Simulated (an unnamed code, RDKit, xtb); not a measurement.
# Isomers of C3H6N2OSi, a sample narrowed down, part 2 of 2

Which of a sample of isomers of C3H6N2OSi is the most stable in the gas at 298.15 K, and what are its properties? The sample is small against all isomers, and the most stable one of this formula need not be in it.

xtb, the unnamed code and PySCF; isolated molecules.

## (7) Harmonic analysis of the finalists

The lowest few in one piece go on as finalists. In this search the thermal terms come from GFN2-xTB at its own nearest minimum. The first, c468a:

Input file start.xyz:

```xyz
13
c468a
C      2.559448    -0.074221     1.508646
C      2.568930    -0.030866     2.883521
C      1.584991    -1.853035     2.368295
N      1.920058    -1.259366     1.163953
N      1.958895    -1.146629     3.405707
O      0.482236    -0.869726    -1.257345
Si     1.552545    -1.855004    -0.468552
H     -0.392687    -0.748926    -0.869130
H      1.035374    -3.229246    -0.225987
H      2.785306    -1.821024    -1.285241
H      2.937848     0.613459     0.753402
H      2.986750     0.745415     3.525513
H      1.069656    -2.815236     2.405652
```

Command:

```sh
$ xtb start.xyz --gfn 2 --ohess tight
```

Output (excerpt; [...] marks lines left out):

```text
* xtb version 6.7.1
[...]
          :  # basis functions                  40          :
[...]
          :  # electrons                        38          :
[...]
          :  Hamiltonian                  GFN2-xTB          :
[...]
          :  net charge                          0          :
          :  unpaired electrons                  0          :
[...]
   *** convergence criteria satisfied after 13 iterations ***
[...]
   *** GEOMETRY OPTIMIZATION CONVERGED AFTER 57 ITERATIONS ***
[...]
   *** convergence criteria satisfied after 3 iterations ***
[...]
         ::                     SUMMARY                     ::
         :::::::::::::::::::::::::::::::::::::::::::::::::::::
         :: total energy             -21.203954856535 Eh    ::
         :: gradient norm              0.000073687252 Eh/a0 ::
         :: HOMO-LUMO gap              4.194444260230 eV    ::
         ::.................................................::
         :: SCC energy               -21.465134071464 Eh    ::
         :: -> isotropic ES            0.051044775149 Eh    ::
         :: -> anisotropic ES          0.004665356312 Eh    ::
         :: -> anisotropic XC          0.010110656245 Eh    ::
         :: -> dispersion             -0.009751326815 Eh    ::
         :: repulsion energy           0.261179214928 Eh    ::
         :: add. restraining           0.000000000000 Eh    ::
         :: total charge               0.000000000000 e     ::
         :::::::::::::::::::::::::::::::::::::::::::::::::::::
[...]
        19        2.0000           -0.3715301             -10.1098 (HOMO)
        20                         -0.2173873              -5.9154 (LUMO)
[...]
molecular dipole:
                 x           y           z       tot (Debye)
 q only:       -0.593      -0.180      -1.102
   full:       -0.723       0.015      -1.268       3.710
molecular quadrupole (traceless):
[...]
          | TOTAL ENERGY              -21.203954856550 Eh   |
          | TOTAL ENTHALPY            -21.105918613285 Eh   |
          | TOTAL FREE ENERGY         -21.146552732172 Eh   |
          | GRADIENT NORM               0.000073622636 Eh/α |
[...]
```

## (8) Zero-point energy and free-energy terms

As xtb prints them, at 298.15 K, with its own treatment of low modes:

```
label             SMILES     spin  lowest mode (cm⁻¹)  zero-point (kcal/mol)  G − E (kcal/mol)
c468a     O[SiH2]n1ccnc1  singlet                  35                   56.2              36.0
c820a  [SiH3]Oc1cnc[nH]1  singlet                  59                   55.1              35.0
c389a  [SiH3]Oc1cn[nH]c1  singlet                  57                   55.1              35.0
```

## (9) Last filter: a higher level

Single points at CCSD(T)/def2-SVP + MP2/def2-TZVPP - MP2/def2-SVP on the refined geometries decide the order.

c468a, CCSD(T)/def2-SVP:

Input file input.yaml:

```yaml
basis:
  gaussian: {orbitals: def2-SVP}
crystal:
  periodic: [false, false, false]
  atoms:
    - {symbol: C, position_ang: [2.559448, -0.074221, 1.508646]}
    - {symbol: C, position_ang: [2.568930, -0.030866, 2.883521]}
    - {symbol: C, position_ang: [1.584991, -1.853035, 2.368295]}
    - {symbol: N, position_ang: [1.920058, -1.259366, 1.163953]}
    - {symbol: N, position_ang: [1.958895, -1.146629, 3.405707]}
    - {symbol: O, position_ang: [0.482236, -0.869726, -1.257345]}
    - {symbol: Si, position_ang: [1.552545, -1.855004, -0.468552]}
    - {symbol: H, position_ang: [-0.392687, -0.748926, -0.869130]}
    - {symbol: H, position_ang: [1.035374, -3.229246, -0.225987]}
    - {symbol: H, position_ang: [2.785306, -1.821024, -1.285241]}
    - {symbol: H, position_ang: [2.937848, 0.613459, 0.753402]}
    - {symbol: H, position_ang: [2.986750, 0.745415, 3.525513]}
    - {symbol: H, position_ang: [1.069656, -2.815236, 2.405652]}
correlation: {method: ccsd_t, frozen_orbitals: {"N": 1, O: 1, H: 0, Si: 5, C: 1}}
```

Command:

```sh
$ dft run input.yaml --threads 2 --pin off --max-ram 5220MiB --events-out events.jsonl --progress --plain --runs-dir runs
```

Output (excerpt; [...] marks lines left out):

```text
Warning: RAYON_NUM_THREADS=2 ignored (pool sized by the plan → 2); use --threads N
Functional definition: HF
  name "HF"
[...]
1332 factors; integrals over basis functions are off by at most 1.4e-3 eV
[...]
mean field -16041.86317337 eV, -589.5275980561 hartree, gradient 1.5e-6 eV, S^2 0.000000; 0 other end points of the search recorded, 0 dependent functions left out
11 core orbitals not correlated: weight in the atoms' cores, before any rotation towards them, 1.000 or more for the frozen orbitals, at most 0.000 for the correlated occupied ones
reference -16041.86317337 eV, -589.5275980561 hartree; 19, 19 occupied and 102, 102 virtual orbitals, 1332 factors
second order -27.16912170 eV of doubles, -0.00000000 eV of singles
cycle   1  -27.30813060 eV  change   -1.4e-1 eV  update   1.3e-1
[...]
cycle   9  -28.25085512 eV  change   -1.7e-5 eV  update   4.1e-5
perturbative correction -1.03731767 eV, -0.0381207212 hartree
Total energy: -16071.15134616 eV, -590.6039185538 hartree
```

Wall time 30 s (2 threads of Intel Xeon at 2.70GHz, shared host); peak memory 0.94 GiB.

## (10) c468a at MP2/def2-TZVPP

Input file input.yaml:

```yaml
crystal:
  periodic: [false, false, false]
  atoms:
    - symbol: C
      position_ang: [2.559448, -0.074221, 1.508646]
    - symbol: C
      position_ang: [2.568930, -0.030866, 2.883521]
    - symbol: C
      position_ang: [1.584991, -1.853035, 2.368295]
    - symbol: "N"
      position_ang: [1.920058, -1.259366, 1.163953]
    - symbol: N
      position_ang: [1.958895, -1.146629, 3.405707]
    - symbol: O
      position_ang: [0.482236, -0.869726, -1.257345]
    - symbol: Si
      position_ang: [1.552545, -1.855004, -0.468552]
    - symbol: H
      position_ang: [-0.392687, -0.748926, -0.869130]
    - symbol: H
      position_ang: [1.035374, -3.229246, -0.225987]
    - symbol: H
      position_ang: [2.785306, -1.821024, -1.285241]
    - symbol: H
      position_ang: [2.937848, 0.613459, 0.753402]
    - symbol: H
      position_ang: [2.986750, 0.745415, 3.525513]
    - symbol: H
      position_ang: [1.069656, -2.815236, 2.405652]
basis:
  gaussian:
    orbitals: def2-TZVPP
correlation:
  method: mp2
  frozen_orbitals: {"N": 1, O: 1, H: 0, Si: 5, C: 1}
```

Command:

```sh
$ dft run input.yaml --threads 2 --pin off --max-ram 5220MiB --events-out events.jsonl --progress --plain --runs-dir runs
```

Output:

```text
Warning: RAYON_NUM_THREADS=2 ignored (pool sized by the plan → 2); use --threads N
Functional definition: HF
  name "HF"
  exchange = exact_x
  correlation = 0
1887 factors; integrals over basis functions are off by at most 1.1e-3 eV
mean field evaluation 1: about -16048.2166 eV, gradient 4.9e1 eV
mean field evaluation 2: about -16048.6780 eV, gradient 5.0e1 eV
mean field evaluation 4: about -16054.2772 eV, gradient 5.5e0 eV
mean field evaluation 8: about -16054.3872 eV, gradient 5.2e-1 eV
mean field -16054.38845435 eV, -589.9878936419 hartree, gradient 1.9e-6 eV, S^2 0.000000; 0 other end points of the search recorded, 0 dependent functions left out
11 core orbitals not correlated: weight in the atoms' cores, before any rotation towards them, 1.000 or more for the frozen orbitals, at most 0.000 for the correlated occupied ones
reference -16054.38845435 eV, -589.9878936419 hartree; 19, 19 occupied and 282, 282 virtual orbitals, 1887 factors
second order -33.65508003 eV of doubles, -0.00000000 eV of singles
Total energy: -16088.04353437 eV, -591.2246950207 hartree
```

It took 15 s on 2 threads of Intel Xeon at 2.70GHz, shared host; peak memory 1 GiB.

## (11) c820a at CCSD(T)/def2-SVP

Input file input.yaml:

```yaml
crystal:
  periodic: [false, false, false]
  atoms:
    - {symbol: C, position_ang: [0.162905, -0.750507, 0.787051]}
    - {symbol: C, position_ang: [0.793632, -1.793967, 1.438792]}
    - {symbol: C, position_ang: [1.294692, -1.990830, -0.641197]}
    - {symbol: "N", position_ang: [1.491549, -2.551377, 0.527231]}
    - {symbol: N, position_ang: [0.487599, -0.883105, -0.540013]}
    - {symbol: O, position_ang: [-0.629082, 0.267243, 1.170844]}
    - {symbol: Si, position_ang: [-1.093216, 0.533681, 2.773933]}
    - {symbol: H, position_ang: [0.114143, 0.759193, 3.618805]}
    - {symbol: H, position_ang: [-1.852626, -0.643948, 3.282720]}
    - {symbol: H, position_ang: [-1.948765, 1.744743, 2.723770]}
    - {symbol: H, position_ang: [0.778805, -2.032231, 2.502969]}
    - {symbol: H, position_ang: [1.700026, -2.327092, -1.596320]}
    - {symbol: H, position_ang: [0.173736, -0.263067, -1.278364]}
basis:
  gaussian: {orbitals: def2-SVP}
magnetization: {spin_polarized: false, initial_magnetization: 0}
correlation: {method: ccsd_t, frozen_orbitals: {"N": 1, O: 1, H: 0, Si: 5, C: 1}}
```

Command:

```sh
$ dft run input.yaml --threads 2 --pin off --max-ram 5220MiB --events-out events.jsonl --progress --plain --runs-dir runs
```

Output (excerpt; [...] marks lines left out):

```text
Warning: RAYON_NUM_THREADS=2 ignored (pool sized by the plan → 2); use --threads N
Functional definition: HF
  name "HF"
[...]
1329 factors; integrals over basis functions are off by at most 1.4e-3 eV
[...]
mean field -16040.67885097 eV, -589.4840750103 hartree, gradient 1.3e-6 eV, S^2 0.000000; 0 other end points of the search recorded, 0 dependent functions left out
11 core orbitals not correlated: weight in the atoms' cores, before any rotation towards them, 1.000 or more for the frozen orbitals, at most 0.000 for the correlated occupied ones
reference -16040.67885097 eV, -589.4840750103 hartree; 19, 19 occupied and 102, 102 virtual orbitals, 1329 factors
second order -27.07687124 eV of doubles, -0.00000000 eV of singles
cycle   1  -27.26959126 eV  change   -1.9e-1 eV  update   1.3e-1
[...]
cycle   9  -28.22882683 eV  change   -3.2e-5 eV  update   4.4e-5
perturbative correction -1.04041698 eV, -0.0382346188 hartree
Total energy: -16069.94809477 eV, -590.5596998808 hartree
```

It took 28 s on 2 threads of Intel Xeon at 2.70GHz, shared host; peak memory 0.94 GiB.

For c389a the log finds that unrestricted Hartree-Fock orbitals lie lower, a sign to watch the closed-shell reference there.

## (12) The ranking

Energies in kcal/mol from c468a; G adds the thermal terms to the CCSD(T)/def2-SVP + MP2/def2-TZVPP - MP2/def2-SVP energy. The columns left of the relaxed level are at the tight-binding geometries.

```csv
label,SMILES,spin,GFN2-xTB,HF/STO-3G,r2SCAN-D4/def2-SVP,"r2SCAN-D4/def2-SVP, relaxed",HF/def2-SVP,MP2/def2-SVP,CCSD(T)/def2-SVP + MP2/def2-TZVPP - MP2/def2-SVP,G,share at equilibrium,T1
c468a,O[SiH2]n1ccnc1,singlet,0.0,0.0,0.0,0.0,0.0,0.0,0.0,0.0,100.0 %,0.013
c820a,[SiH3]Oc1cnc[nH]1,singlet,11.5,16.2,25.8,25.4,27.3,29.4,34.5,33.4,< 0.1 %,0.012
c389a,[SiH3]Oc1cn[nH]c1,singlet,25.8,30.2,39.2,38.9,46.1,43.1,48.1,47.1,< 0.1 %,0.012
```

Lowest found: c468a, `O[SiH2]n1ccnc1`, a singlet. Bond lengths: C1–C2 1.376 Å, C1–N4 1.390 Å, C3–N4 1.384 Å, C2–N5 1.375 Å, C3–N5 1.310 Å, N4–Si7 1.776 Å, O6–Si7 1.655 Å, O6–H8 0.965 Å, Si7–H9 1.488 Å, Si7–H10 1.479 Å, C1–H11 1.089 Å, C2–H12 1.091 Å, C3–H13 1.092 Å. Some angles: C1–C2–N5 110.5°, C2–C1–N4 106.1°, C1–N4–C3 105.1°, C1–N4–Si7 127.5°, C3–N4–Si7 127.3°, N4–C3–N5 112.9°, C2–N5–C3 105.3°, N4–Si7–O6 111.9°, C1–C2–H12 127.8°, N5–C2–H12 121.6°.

```xyz
13

C     2.5594   -0.0742    1.5086
C     2.5689   -0.0309    2.8835
C     1.5850   -1.8530    2.3683
N     1.9201   -1.2594    1.1640
N     1.9589   -1.1466    3.4057
O     0.4822   -0.8697   -1.2573
Si    1.5525   -1.8550   -0.4686
H    -0.3927   -0.7489   -0.8691
H     1.0354   -3.2292   -0.2260
H     2.7853   -1.8210   -1.2852
H     2.9378    0.6135    0.7534
H     2.9867    0.7454    3.5255
H     1.0697   -2.8152    2.4057
```

## (13) What came out

What follows sums up all 2 parts.

```
                                 quantity                                                                    value
                   lowest structure found                                                  O[SiH2]n1ccnc1, singlet
                            next finalist                    [SiH3]Oc1cnc[nH]1, singlet, 33.4 kcal/mol higher in G
share at equilibrium, among the finalists                                                                  100.0 %
                                   funnel  36 starts, 30 minima at GFN2-xTB, 8 screening runs, 3 relaxed, 3 ranked
```

What this shows: The lowest structure found is `O[SiH2]n1ccnc1`. The margin of 33.4 kcal/mol over the next finalist is beyond the usual error of the last level; it says nothing of structures that weren't ranked. GFN2-xTB, HF/STO-3G, r2SCAN-D4/def2-SVP, r2SCAN-D4/def2-SVP, relaxed, HF/def2-SVP and MP2/def2-SVP already put its bonding pattern lowest among the structures in one piece. The search is not exhaustive (a finite list of starts, one conformer a finalist), so a lower isomer can't be ruled out. Only 14 drawn patterns were tried, so whole families of isomers are missing, and the result ranks this sample alone. The lowest isomer need not be the one that is made and kept in a bottle, which depends on barriers.
